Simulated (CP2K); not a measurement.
**C2H5ClIn (SMILES C[CH2][In][Cl]) at GFN1-xTB**

Aim: the vertical electron affinity of C2H5ClIn at GFN1-xTB, from 2 runs. 

The calculation is run with CP2K 2026.2.

4 further runs of the same task are left out: 4 set aside as unsound or not needed.

**1. The structure to begin with**

C2H5ClIn: 9 atoms, total charge 0, spin state doublet. SMILES: `C[CH2][In][Cl]`. Geometry: a GFN2-xTB relaxation, a rough one for these elements and not checked as a minimum. This is one conformer, not always the lowest.

Bond lengths: C1–C2 1.493 Å, C2–In3 2.559 Å, In3–Cl4 2.412 Å, C1–H5 1.091 Å, C1–H6 1.096 Å, C1–H7 1.091 Å, C2–H8 1.086 Å, C2–H9 1.085 Å. Some angles: C1–C2–In3 104.8°, C2–In3–Cl4 109.9°, C1–C2–H8 114.9°, C1–C2–H9 115.1°, In3–C2–H8 102.8°, In3–C2–H9 104.6°, C2–C1–H5 111.2°, C2–C1–H6 110.6°, C2–C1–H7 111.1°, H8–C2–H9 112.9°.

**2. A single-point energy at GFN1-xTB**

Input file qs.inp:

```
&GLOBAL
   PROJECT qs
   RUN_TYPE ENERGY
   PRINT_LEVEL MEDIUM
&END GLOBAL

&FORCE_EVAL
   METHOD QUICKSTEP
   &DFT
      MULTIPLICITY 2
      UKS T
      &QS
         METHOD XTB
         EPS_DEFAULT 1.0E-10
         &XTB
            GFN_TYPE TBLITE
            &TBLITE
               METHOD GFN1
            &END TBLITE
            CHECK_ATOMIC_CHARGES F
         &END XTB
      &END QS
      &POISSON
         PERIODIC NONE
         POISSON_SOLVER ANALYTIC
      &END POISSON
      &SCF
         SCF_GUESS ATOMIC
         EPS_SCF 1.0E-06
         MAX_SCF 150
         ADDED_MOS 8
         &DIAGONALIZATION
            ALGORITHM STANDARD
         &END DIAGONALIZATION
         &MIXING
            METHOD DIRECT_P_MIXING
            ALPHA 0.4
         &END MIXING
      &END SCF
      &PRINT
         &MOMENTS
            PERIODIC F
            REFERENCE COM
            MAX_MOMENT 1
         &END MOMENTS
         &MO ON
            ENERGIES T
            OCCUPATION_NUMBERS T
            NDIGITS 6
            &EACH
               QS_SCF 0
            &END EACH
            ADD_LAST NUMERIC
         &END MO
         &HIRSHFELD OFF
         &END HIRSHFELD
      &END PRINT
   &END DFT
   &SUBSYS
      &CELL
         ABC 18.6 19.5 20.7
         PERIODIC NONE
      &END CELL
      &COORD
         UNIT bohr
         C     -1.1588556     1.3811441     0.1607212
         C      0.5207707    -0.2297718     1.7560469
         In     2.2204093    -3.6102651    -1.2562143
         Cl     1.4182017    -2.3910138    -5.5735771
         H     -2.7666346     0.3065136    -0.5514977
         H     -1.9028408     2.9703282     1.2616379
         H     -0.1291817     2.1647191    -1.4438263
         H      2.2315020     0.6927736     2.4131047
         H     -0.4333898    -1.2844279     3.2335860
      &END COORD
      &TOPOLOGY
         &CENTER_COORDINATES
         &END CENTER_COORDINATES
      &END TOPOLOGY
   &END SUBSYS
&END FORCE_EVAL
```

Command:

```console
$ OMP_NUM_THREADS=1 cp2k.psmp -i qs.inp -o qs.out
```

The log of the run:

```text
CP2K| version string:                                       CP2K version 2026.2
[...]
 GLOBAL| Method name                                                        CP2K
[...]
 GLOBAL| Run type                                                         ENERGY
[...]
                             - Atoms:                                          9
[...]
                             - Spherical basis functions:                     36
[...]
 Number of electrons:                                                         12
[...]
  *** SCF run converged in    11 steps ***
[...]
  Fermi energy:                                                -0.35564706275025
[...]
 TB_DIPOLE| Moment [Debye]          0.59923545      -0.92985749       4.58553905
 TB_DIPOLE| Derivative [a.u.]       0.00000000       0.00000000       0.00000000
[...]
 ENERGY| Total FORCE_EVAL ( QS ) energy [hartree]            -12.723506136866614
[...]
```

Run time: 1 s. Hardware: 1 thread of Intel Xeon at 2.60GHz (Ice Lake), shared host; peak memory 0.19 GiB.

**3. The singlet anion at the same level**

Input file gas.inp:

```
&GLOBAL
    PROJECT_NAME gas
    RUN_TYPE ENERGY
    PRINT_LEVEL MEDIUM
&END

&FORCE_EVAL
    METHOD QS
    &DFT
        CHARGE -1
        &QS
            METHOD XTB
            EPS_DEFAULT 1.0E-10
            &XTB
                GFN_TYPE TBLITE
                &TBLITE
                    METHOD GFN1
                &END
                CHECK_ATOMIC_CHARGES F
            &END
        &END
        &POISSON
            PERIODIC NONE
            POISSON_SOLVER ANALYTIC
        &END
        &SCF
            SCF_GUESS ATOMIC
            EPS_SCF 1.0E-06
            MAX_SCF 150
            ADDED_MOS 4
            &DIAGONALIZATION
                ALGORITHM STANDARD
            &END
            &MIXING
                METHOD DIRECT_P_MIXING
                ALPHA 0.4
            &END
            &SMEAR ON
                METHOD FERMI_DIRAC
                ELECTRONIC_TEMPERATURE [K] 300
            &END
        &END
        # extra output
        &PRINT
            &MOMENTS
                PERIODIC F
                REFERENCE COM
                MAX_MOMENT 1
            &END
            &MO ON
                ENERGIES T
                OCCUPATION_NUMBERS T
                NDIGITS 6
                &EACH
                    QS_SCF 0
                &END
                ADD_LAST NUMERIC
            &END
            &HIRSHFELD OFF
            &END
        &END
    &END
    &SUBSYS
        &CELL
            ABC 18.6 19.5 20.7
            PERIODIC NONE
        &END
        &COORD
            UNIT bohr
            C     -1.1588556     1.3811441     0.1607212
            C      0.5207707    -0.2297718     1.7560469
            In     2.2204093    -3.6102651    -1.2562143
            Cl     1.4182017    -2.3910138    -5.5735771
            H     -2.7666346     0.3065136    -0.5514977
            H     -1.9028408     2.9703282     1.2616379
            H     -0.1291817     2.1647191    -1.4438263
            H      2.2315020     0.6927736     2.4131047
            H     -0.4333898    -1.2844279     3.2335860
        &END
        &TOPOLOGY
            &CENTER_COORDINATES
            &END
        &END
    &END
&END
```

Command:

```console
$ OMP_NUM_THREADS=1 cp2k.psmp gas.inp > gas.out
```

The log of the run:

```text
CP2K| version string:                                       CP2K version 2026.2
[...]
 GLOBAL| Method name                                                        CP2K
[...]
 GLOBAL| Run type                                                         ENERGY
[...]
                             - Atoms:                                          9
[...]
                             - Spherical basis functions:                     36
[...]
 Number of electrons:                                                         24
[...]
  *** SCF run converged in    10 steps ***
[...]
  Fermi energy:                                                -0.02979127492353
[...]
 TB_DIPOLE| Moment [Debye]          2.50524435      -4.49569877       1.02862822
 TB_DIPOLE| Derivative [a.u.]       0.00000000       0.00000000       0.00000000
[...]
 ENERGY| Total FORCE_EVAL ( QS ) energy [hartree]            -12.961926502379628
[...]
```

Wall time 0.93 s (1 thread of Intel Xeon at 2.60GHz (Ice Lake), shared host); peak memory 0.19 GiB.

**4. Summary of results**

At GFN1-xTB:

| quantity | value |
| --- | --- |
| doublet C2H5ClIn: total energy | -12.72351 Eh |
| doublet C2H5ClIn: dipole moment (from atomic charges alone) | 4.72 D |
| doublet C2H5ClIn: HOMO energy (highest over α and β) | -10.03 eV |
| doublet C2H5ClIn: LUMO energy (lowest over α and β) | -9.32 eV |
| singlet anion: total energy | -12.96193 Eh |
| singlet anion: HOMO energy | -3.68 eV |
| singlet anion: LUMO energy | 0.09 eV |
| singlet anion: HOMO–LUMO gap | 3.76 eV |
| vertical electron affinity (to the singlet anion) | 6.488 eV |

**Reading.** At fixed nuclei the extra electron is bound by 6.49 eV (626 kJ/mol). A minimal valence basis can't be trusted even for the sign of an electron affinity. No empirical shift is applied, and without it xTB methods put this difference several eV too high. The dipole (doublet C2H5ClIn) comes from point charges on the atoms alone, without atomic dipoles, so it is partial.
